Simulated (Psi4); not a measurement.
# C2H8GaN (SMILES [CH3][Ga]([CH3])[NH2]) at TPSSh/cc-pVDZ

Aim: the vertical ionisation energy of C2H8GaN at TPSSh/cc-pVDZ, from 2 runs. 

The results are computed with Psi4 1.11.

1 further run of the same task is left out (set aside as unsound or not needed).

**1. The system as given**

The species is C2H8GaN (12 atoms), meant as a singlet with charge 0. As SMILES, `[CH3][Ga]([CH3])[NH2]`. Geometry: relaxed at PBE0-D4/def2-TZVP.

Bond lengths: C1–Ga2 1.967 Å, Ga2–C3 1.967 Å, Ga2–N4 1.824 Å, C1–H5 1.091 Å, C1–H6 1.093 Å, C1–H7 1.093 Å, C3–H8 1.093 Å, C3–H9 1.091 Å, C3–H10 1.093 Å, N4–H11 1.006 Å, N4–H12 1.006 Å. Some angles: C1–Ga2–C3 126.1°, C1–Ga2–N4 117.0°, C3–Ga2–N4 117.0°, Ga2–C1–H5 111.8°, Ga2–C1–H6 110.6°, Ga2–C1–H7 110.6°, Ga2–C3–H8 110.6°, Ga2–C3–H9 111.7°, Ga2–C3–H10 110.6°, Ga2–N4–H11 124.2°.

**2. A single-point energy at TPSSh/cc-pVDZ**

run.py reads:

```python
import psi4

psi4.set_memory(1600000000)
psi4.set_num_threads(1)
psi4.set_output_file('psi4.out', False)

m = psi4.geometry("""
0 1
C
Ga 1 1.96663
C 2 1.966627 1 126.07114
N 2 1.824013 3 116.96711 1 179.97346
H 1 1.091141 2 111.75145 4 -0.53173
H 1 1.09303 5 108.30617 2 -122.04916
H 1 1.092955 5 108.33352 6 -115.84306
H 3 1.09294 2 110.63891 4 -121.53263
H 3 1.091216 8 108.3252 2 -122.81005
H 3 1.093039 9 108.29624 8 115.83953
H 4 1.005833 2 124.23807 3 179.94358
H 4 1.005855 11 111.51434 2 179.81067
units angstrom
symmetry c1
""")

psi4.set_options({
    'puream': True,
    'e_convergence': 1e-09,
    'd_convergence': 1e-08,
    'scf_type': 'pk',
    'dft_radial_points': 99,
    'dft_spherical_points': 590,
})

e_tot, wfn = psi4.energy('tpssh/cc-pVDZ', return_wfn=True)
psi4.oeprop(wfn, 'WIBERG_LOWDIN_INDICES', 'MULLIKEN_CHARGES', 'MAYER_INDICES', title='TPSSH')
print(f'tpssh/cc-pVDZ energy: {e_tot:.10f} Eh')
```

Started as:

```console
$ python run.py
```

psi4.out:

```text
[...]
  Running in c1 symmetry.
[...]
  Nuclear repulsion =  277.308997239707651
[...]
  Multiplicity = 1
[...]
  Nalpha       = 29
  Nbeta        = 29
[...]
    Number of basis functions: 109
[...]
   @RKS iter   1: -2059.67901807497628   -3.16292e+00   1.19213e-02 DIIS/ADIIS
[...]
   @RKS iter  11: -2060.62022534009338   -5.45697e-12   4.93853e-09 DIIS
[...]
    Orbital Energies [Eh]
    ---------------------
    Doubly Occupied:
       1A   -372.301060     2A    -45.737028     3A    -40.464104
       4A    -40.459940     5A    -40.459900     6A    -14.225365
       7A    -10.097350     8A    -10.097343     9A     -5.421098
      10A     -3.704845    11A     -3.695591    12A     -3.694372
      13A     -0.807275    14A     -0.765654    15A     -0.761222
      16A     -0.760413    17A     -0.760221    18A     -0.744336
      19A     -0.652079    20A     -0.643357    21A     -0.441647
      22A     -0.408667    23A     -0.372396    24A     -0.370624
      25A     -0.363922    26A     -0.362369    27A     -0.289454
      28A     -0.248023    29A     -0.220773
[...]
  @RKS Final Energy: -2060.62022534009338
   => Energetics <=
    Nuclear Repulsion Energy =            277.3089972397076508
    One-Electron Energy =               -3418.4237736291493093
    Two-Electron Energy =                1166.9967232427138697
    DFT Exchange-Correlation Energy =     -86.5021721933656096
    Empirical Dispersion Energy =           0.0000000000000000
    VV10 Nonlocal Energy =                  0.0000000000000000
    Total Energy =                      -2060.6202253400933841
[...]
 Multipole Moments:
 ------------------------------------------------------------------------------------
     Multipole            Electronic (a.u.)      Nuclear  (a.u.)        Total (a.u.)
 ------------------------------------------------------------------------------------
 L = 1.  Multiply by 2.5417464519 to convert [e a0] to [Debye]
 Dipole X            :          0.0006708            0.0005962            0.0012670
 Dipole Y            :          1.6241406           -1.4376437            0.1864969
 Dipole Z            :          0.8261771           -0.7312775            0.0948997
 Magnitude           :                                                    0.2092573
[...]
  Mulliken Charges: (a.u.)
   Center  Symbol    Alpha    Beta     Spin     Total
       1     C     3.11521  3.11521  0.00000 -0.23042
       2    GA    15.32833 15.32833  0.00000  0.34333
       3     C     3.11522  3.11522  0.00000 -0.23044
       4     N     3.65588  3.65588  0.00000 -0.31176
       5     H     0.48268  0.48268  0.00000  0.03465
       6     H     0.47781  0.47781  0.00000  0.04438
       7     H     0.47786  0.47786  0.00000  0.04428
       8     H     0.47788  0.47788  0.00000  0.04424
       9     H     0.48268  0.48268  0.00000  0.03465
      10     H     0.47779  0.47779  0.00000  0.04442
      11     H     0.45433  0.45433  0.00000  0.09134
[...]
```

The script printed:

```text
tpssh/cc-pVDZ energy: -2060.6202253401 Eh
```

Run time: 61 s. Hardware: 1 thread of Intel Xeon 6975P-C (Granite Rapids), shared host; peak memory 0.79 GiB.

**3. The doublet cation: energy and gradient at UTPSSh/cc-pVDZ**

calc.dat reads:

```
memory 1600 MB

molecule molecule1 {
  1 2
  C
  Ga 1 R2
  C 2 R3 1 A3
  N 2 R4 3 A4 1 D4
  H 1 R5 2 A5 4 D5
  H 1 R6 5 A6 2 D6
  H 1 R7 5 A7 6 D7
  H 3 R8 2 A8 4 D8
  H 3 R9 8 A9 2 D9
  H 3 R10 9 A10 8 D10
  H 4 R11 2 A11 3 D11
  H 4 R12 11 A12 2 D12

  R2 = 1.96663
  R3 = 1.966627
  A3 = 126.07114
  R4 = 1.824013
  A4 = 116.96711
  D4 = 179.97346
  R5 = 1.091141
  A5 = 111.75145
  D5 = -0.53173
  R6 = 1.09303
  A6 = 108.30617
  D6 = -122.04916
  R7 = 1.092955
  A7 = 108.33352
  D7 = -115.84306
  R8 = 1.09294
  A8 = 110.63891
  D8 = -121.53263
  R9 = 1.091216
  A9 = 108.3252
  D9 = -122.81005
  R10 = 1.093039
  A10 = 108.29624
  D10 = 115.83953
  R11 = 1.005833
  A11 = 124.23807
  D11 = 179.94358
  R12 = 1.005855
  A12 = 111.51434
  D12 = 179.81067
  units angstrom
  symmetry c1
  no_reorient
  no_com
}

set {
  basis cc-pVDZ
  reference uks
  puream true
  e_convergence 1e-09
  d_convergence 1e-08
  scf_type pk
  dft_radial_points 99
  dft_spherical_points 590
  maxiter 100
}

energy_value, wavefunction = gradient("tpssh", return_wfn=True)
print_variables()
```

Started as:

```console
$ psi4 calc.dat calc.out -n 1
```

calc.out:

```text
[...]
  Running in c1 symmetry.
[...]
  Nuclear repulsion =  277.308997239707651
[...]
  Multiplicity = 2
[...]
  Nalpha       = 29
  Nbeta        = 28
[...]
    Number of basis functions: 109
[...]
   @UKS iter   1: -2059.47617775081926   -2.96008e+00   1.12207e-02 DIIS/ADIIS
[...]
   @UKS iter  22: -2060.29443599686783   -5.00222e-12   2.00530e-09 DIIS
[...]
   @S^2 Observed:                7.597843949E-01
[...]
    Orbital Energies [Eh]
    ---------------------
    Alpha Occupied:
       1A   -372.541583     2A    -45.977271     3A    -40.704284
       4A    -40.700401     5A    -40.700072     6A    -14.534514
       7A    -10.299786     8A    -10.299649     9A     -5.662360
      10A     -3.945715    11A     -3.937656    12A     -3.935163
      13A     -1.100575    14A     -1.005797    15A     -1.003446
      16A     -1.001069    17A     -1.000659    18A     -0.994673
      19A     -0.851555    20A     -0.840529    21A     -0.718041
      22A     -0.671360    23A     -0.564992    24A     -0.562499
      25A     -0.554952    26A     -0.550261    27A     -0.540961
      28A     -0.519716    29A     -0.462438
    Alpha Virtual:
[...]
  @UKS Final Energy: -2060.29443599686783
   => Energetics <=
    Nuclear Repulsion Energy =            277.3089972397076508
    One-Electron Energy =               -3404.9308566278123180
    Two-Electron Energy =                1153.5547050676700565
    DFT Exchange-Correlation Energy =     -86.2272816764331509
    Empirical Dispersion Energy =           0.0000000000000000
    VV10 Nonlocal Energy =                  0.0000000000000000
    Total Energy =                      -2060.2944359968678327
[...]
 Multipole Moments:
 ------------------------------------------------------------------------------------
     Multipole            Electronic (a.u.)      Nuclear  (a.u.)        Total (a.u.)
 ------------------------------------------------------------------------------------
 L = 1.  Multiply by 2.5417464519 to convert [e a0] to [Debye]
 Dipole X            :          0.0002239            0.0005962            0.0008201
 Dipole Y            :          2.4292023           -1.4376437            0.9915586
 Dipole Z            :          1.2341038           -0.7312775            0.5028264
 Magnitude           :                                                    1.1117659
[...]
  -Total Gradient:
     Atom            X                  Y                   Z
    ------   -----------------  -----------------  -----------------
       1       -0.007439800934    -0.001193640273     0.009499319291
       2        0.000012998244     0.044077872620     0.022309473233
       3        0.007408525421     0.006911721870    -0.006515720812
       4       -0.000001721753    -0.019399589006    -0.009849859535
       5       -0.000930859975    -0.009016317927    -0.001756856741
       6       -0.005689637892     0.002972144598    -0.000298790756
       7        0.007784732846     0.005680713869    -0.005192619199
       8       -0.007744146345    -0.000816954936     0.007655295376
       9        0.000911525361    -0.006736464156    -0.006217709338
      10        0.005688500014     0.001524244478     0.002553399309
      11        0.008120694374    -0.018791237375     0.007201866790
      12       -0.008120801794    -0.005218147781    -0.019390633109
[...]
```

It took 3.1 min on 1 thread of Intel Xeon 6975P-C (Granite Rapids), shared host; peak memory 0.8 GiB.

**4. Summary of results**

At TPSSh/cc-pVDZ:

```
                                          quantity           value
                     singlet C2H8GaN: total energy  -2060.62023 Eh
                    singlet C2H8GaN: dipole moment          0.53 D
                      singlet C2H8GaN: HOMO energy        -6.01 eV
                      singlet C2H8GaN: LUMO energy         0.03 eV
                    singlet C2H8GaN: HOMO–LUMO gap         6.03 eV
                      doublet cation: total energy  -2060.29444 Eh
doublet cation: HOMO energy (highest over α and β)       -12.08 eV
 doublet cation: LUMO energy (lowest over α and β)       -11.49 eV
                              doublet cation: ⟨S²⟩           0.760
          doublet cation: largest force on an atom      2.540 eV/Å
vertical ionisation energy (to the doublet cation)        8.865 eV
```

Removing an electron at fixed nuclei costs 8.87 eV (855 kJ/mol). −ε(HOMO) before ionisation, 6.01 eV, is 2.86 eV below this ionisation energy. Mulliken charges (singlet C2H8GaN) run from -0.31 on N4 to +0.34 on Ga2; they depend strongly on the basis.
